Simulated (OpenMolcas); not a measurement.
# GeH2Br (SMILES [GeH2][Br]): UB97-D (no dispersion term)/pc-2 (electric field -0.002 a.u., field axis x)

Aim: the vertical doublet–quartet gap of GeH2Br at UB97-D (no dispersion term)/pc-2 (electric field -0.002 a.u., field axis x), from 2 runs. 

The results are computed with OpenMolcas 26.06.

3 further runs of the same task are left out: 3 set aside as unsound or not needed.

## (1) The structure to begin with

GeH2Br has 4 atoms, charge 0, and is taken as a doublet. As SMILES, `[GeH2][Br]`. Geometry: relaxed at PBE0-D4/def2-TZVP.

Bond lengths: Ge1–Br2 2.308 Å, Ge1–H3 1.546 Å, Ge1–H4 1.546 Å. Angles: Br2–Ge1–H3 107.1°, Br2–Ge1–H4 107.1°, H3–Ge1–H4 111.8°.

## (2) The energy at UB97-D (no dispersion term)/pc-2 (electric field -0.002 a.u., field axis x)

test.input

```
>>> EXPORT MOLCAS_PRINT=2
&GATEWAY
XBAS
Ge.pc-2
Br.pc-2
H.pc-2
End of Basis
ZMAT
Ge1
Br2 1 2.308009
H3 1 1.545933 2 107.0994
H4 1 1.545872 3 111.8313 2 -117.04209
End of ZMAT
&SEWARD
&FFPT
Dipole
X 0.002
&SCF
UHF
Spin = 2
KSDFT = GGA_XC_B97_D
PrOrbitals = 1
```

The run is started by

```sh
$ export MOLCAS_MEM=1860
$ pymolcas test.input > test.log
```

Standard output:

```text
--- Start Module: gateway ---
[...]
--- Stop Module: gateway /rc=_RC_ALL_IS_WELL_ ---
[...]
      Basis functions          114
[...]
--- Start Module: ffpt ---
[...]
--- Stop Module: ffpt /rc=_RC_ALL_IS_WELL_ ---
--- Start Module: scf ---
[...]
 ###    WARNING:  Find_Functional: Dispersion corrections are                ###
 ###    not implemented!                                                     ###
 ###############################################################################
[...]
       Convergence after  12 Iterations
[...]
::    Total KS-DFT energy                           -4654.8343013834
[...]
      Total spin, S                                     0.5013366300
[...]
      Dipole Moment (debye):
      Origin of the operator (angstrom)=    0.0048   -0.0083    1.1703
                   X= -2.1842E-01               Y= -3.3516E-02               Z= -1.4732E+00           Total=  1.4897E+00
      Quadrupole Moment (debye*angstrom):
[...]
--- Stop Module: scf /rc=_RC_ALL_IS_WELL_ ---
[...]
```

Run time: 16 s. Hardware: 1 thread of Arm Neoverse V1, shared host; peak memory 0.69 GiB.

## (3) The quartet, same level

test.inp

```
* BrGeH2 Kohn-Sham DFT
>>> EXPORT MOLCAS_PRINT=2

&GATEWAY
  XBAS
  Ge.pc-2
  Br.pc-2
  H.pc-2
  End of Basis
  ZMAT
  Ge1
  Br2 1 2.308009
  H3 1 1.545933 2 107.0994
  H4 1 1.545872 3 111.8313 2 -117.04209
  End of ZMAT

&SEWARD

&FFPT
  DIPOLE
  X 0.002

&SCF
  UHF
  SPIN
  4
  KSDFT
  GGA_XC_B97_D
  PRORBITALS
  1
```

The run is started by

```sh
$ export MOLCAS_MEM=1860
$ pymolcas test.inp > test.log
```

Standard output:

```text
--- Start Module: gateway ---
[...]
--- Stop Module: gateway /rc=_RC_ALL_IS_WELL_ ---
[...]
      Basis functions          114
[...]
--- Start Module: ffpt ---
[...]
--- Stop Module: ffpt /rc=_RC_ALL_IS_WELL_ ---
--- Start Module: scf ---
[...]
 ###    WARNING:  Find_Functional: Dispersion corrections are                ###
 ###    not implemented!                                                     ###
 ###############################################################################
[...]
       Convergence after  22 Iterations
[...]
::    Total KS-DFT energy                           -4654.6284478290
[...]
      Total spin, S                                     1.5018626766
[...]
      Dipole Moment (debye):
      Origin of the operator (angstrom)=    0.0048   -0.0083    1.1703
                   X= -1.4515E-01               Y= -1.9749E-01               Z=  1.1385E+00           Total=  1.1646E+00
      Quadrupole Moment (debye*angstrom):
[...]
--- Stop Module: scf /rc=_RC_ALL_IS_WELL_ ---
[...]
```

Run time: 24 s. Hardware: 1 thread of Arm Neoverse V1, shared host; peak memory 0.69 GiB.

## (4) What came out

At UB97-D (no dispersion term)/pc-2 (electric field -0.002 a.u., field axis x):

```
                                        quantity           value
                           doublet: total energy  -4654.83430 Eh
                          doublet: dipole moment          1.49 D
                                   doublet: ⟨S²⟩           0.753
                           quartet: total energy  -4654.62845 Eh
                          quartet: dipole moment          1.16 D
                                   quartet: ⟨S²⟩           3.757
vertical energy of the quartet above the doublet        5.602 eV
```

What this shows: At this shape the quartet lies 5.60 eV (540 kJ/mol) above the doublet. Mulliken charges (doublet) run from -0.23 on Br2 to +0.30 on Ge1. Mulliken charges (quartet) run from -0.09 on Ge1 to +0.07 on Br2.
